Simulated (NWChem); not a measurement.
System: ethylene glycol (C$_{2}$H$_{6}$O$_{2}$); SMILES C(O)CO

```xyz
10

O     -0.5831    -1.3076    -0.1812
C      0.5992    -0.6760     0.2547
C      0.5553     0.7329    -0.2941
O     -0.5948     1.3990     0.1348
H     -0.7096    -2.1191     0.3178
H      0.6451    -0.6296     1.3599
H      1.5076    -1.1991    -0.1046
H      1.4342     1.2977     0.0561
H      0.6160     0.6830    -1.4015
H     -1.3174     0.7746    -0.0138
```
Atoms are numbered in this order, from 1.

Results from NWChem. Pople sets run with spherical d functions. All runs use the structure optimised with PBE0/def2-SVP. Static field.

Q: Order these by “isotropic polarisability (bohr³)”, lowest first: B3LYP/6-31+G*; PBE/6-31+G*; CAM-B3LYP/6-31+G*.

A: CAM-B3LYP/6-31+G* (33.6), B3LYP/6-31+G* (34.2), PBE/6-31+G* (35.8)
